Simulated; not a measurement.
# YPb2: a trial structure relaxed, part 2 of 2

Where does YPb2 go from the start given, Hg2Rh type (P4/mmm, No. 123)?

DFT PBE, scalar-relativistic, plane waves, PAW. The steps go on from the part before.

### 4 The relaxation

File input.yaml:

```yaml
crystal:
  lattice:
    - [5.4498826414, 0.0, 0.0]
    - [0.0, 5.4498826414, 0.0]
    - [0.0, 0.0, 3.4800390297]
  atoms:
    - { symbol: "Y", position: [0.0, 0.0, 0.0] }
    - { symbol: Pb, position: [0.0, 0.5, 0.5] }
    - { symbol: Pb, position: [0.5, 0.0, 0.5] }
basis:
  ecutwfc: 420
kpoints:
  mp_grid: { grid: [8, 8, 14] }
hamiltonian:
  xc: pbe
scf:
  occupations: { method: gaussian, width: 0.1 }
output:
  forces: true
  stress: true
  eigenvalues: true
relax:
  adjacent_minimum: "off"
  f_tol: 0.01
  max_steps: 80
  cell: { stress_tol: 0.05 }
```

The run is started by

```console
$ dft run input.yaml --threads 1 --pin off --max-ram 2560MiB --backend cpu --events-out ev --progress --plain --runs-dir out
```

Standard output, cut to the lines that bear on the results:

```text
Warning: RAYON_NUM_THREADS=1 ignored (pool sized by the plan → 1); use --threads N
[...]
Pseudopotentials: kind: paw
Pseudopotential: Y, paw, valence charge 11, recommended cutoff 420 eV (normal), Y.paw
Pseudopotential: Pb, paw, valence charge 14, recommended cutoff 420 eV (normal), Pb.paw
Functional definition: PBE
[...]
Crystal: 3 atoms, lattice volume = 103.361 Å³
Basis set: ecut = 420 eV, 2007 PW (Γ), exchange–correlation on 80×80×48 points (8 copies of the dense FFT grid, shifted against one another)
Bands: 24, of which v1, the nominal top of the filled ones, is band 20 counted from 1 (19 counted from 0)
Symmetry: 16 space group operations
Space group: P4/mmm (ITA 123), of the structure as read, at distance tolerance 4.7e-5 Å
k-points: 120 of 896
[...]
SCF iter   1: F=—  HF=-27662.145271 eV  |F-HF|=—  |Δ(HF+E_count)|=         —  Δρ=2.35e-3  dr2=5.63e-3  ethr=1.77e-3  ⟨swp⟩=6.4  Hψ=12742  notcnv=0
[...]
  atom   2  Pb     0.00000000     0.00000000     0.00000000
  atom   3  Pb     0.00000000    -0.00000000     0.00000000
[...]
--- Stress (GPa, compression-positive) ---
        0.020408      -0.000000      -0.000000
       -0.000000       0.020408      -0.000000
       -0.000000      -0.000000       0.040882
  P = ⅓ Tr σ = 0.0272 GPa (0.272 kbar)
--- Band table (eV; the first three rows and the last of 120) ---
[... band rows left out ...]
[...]
--- Relaxed structure (3 steps of the walk, 3 accepted, 1 SCFs on fresh bases) ---
  F+E_penalty+E_count = -27662.14734406 eV   max|allowed force component| = 4.687e-29 eV/Å   (the final SCF, on the basis selected at the relaxed cell)
  cell:  # Å, volume = 103.1481 Å³
    - [5.425062851642124, -1.1182652646563202e-34, 0.0]
    - [-1.1182652646563202e-34, 5.425062851642124, 0.0]
    - [0.0, 0.0, 3.5047058861155165]
  atoms:
    - { symbol: Y, position: [1.0813342965140499e-36, -4.6014225383576596e-38, 0.0] }
    - { symbol: Pb, position: [-5.061564792193429e-37, 0.5, 0.5000000000000001] }
    - { symbol: Pb, position: [0.5, 2.3007112691789287e-38, 0.5000000000000001] }
```

Run time: 55 s. Hardware: 1 thread of Arm Neoverse V2, shared host; peak memory 0.53 GiB.

The steps of the relaxation:

```
step  E - E(step 1) (eV/cell)  largest force component (eV/Å)  pressure (GPa)  volume (Å³)
   1                   0.0000                          0.0000            0.02       103.36
   2                  -0.0008                          0.0000           -0.02       103.37
   3                  -0.0011                          0.0000            0.03       103.15
   4                  -0.0011                          0.0000            0.03       103.15
```

Step 1 is the start. Step 4 repeats the geometry before it on a plane-wave basis chosen anew for that cell, so its energy need not be comparable with the rows above.

|  | before | after | change |
| --- | --- | --- | --- |
| a (Å) | 5.450 | 5.425 | -0.5 % |
| b (Å) | 5.450 | 5.425 | -0.5 % |
| c (Å) | 3.480 | 3.505 | +0.7 % |
| volume (Å³/atom) | 34.45 | 34.38 | -0.2 % |
| shortest distance (Å) | 3.233 | 3.229 | -0.1 % |
| space group (0.01 Å) | P4/mmm | P4/mmm | same |

Forces and stress were held to the start's 16 operations: a distortion of lower symmetry was not tested.

### 5 Results

This closing draws on all 2 parts. Changes of volume or cell count from the first structure of part 1.

Formation energies count from the elements, computed with the same settings in runs not shown here.

| quantity | value |
| --- | --- |
| cell | a = 5.425 Å, b = 5.425 Å, c = 3.505 Å, α = 90.00°, β = 90.00°, γ = 90.00° |
| space group | P4/mmm (No. 123) |
| volume | 34.38 Å³/atom |
| gap on the mesh | none (metal) |
| formation energy from the elements | -0.216 eV/atom |

The space group stayed P4/mmm, and from the first guess the volume went from 27.56 to 34.38 Å³/atom. With -0.22 eV/atom it lies under the elements, which doesn't yet make it stable against other compounds of them. Spin-orbit coupling is left out for Pb.
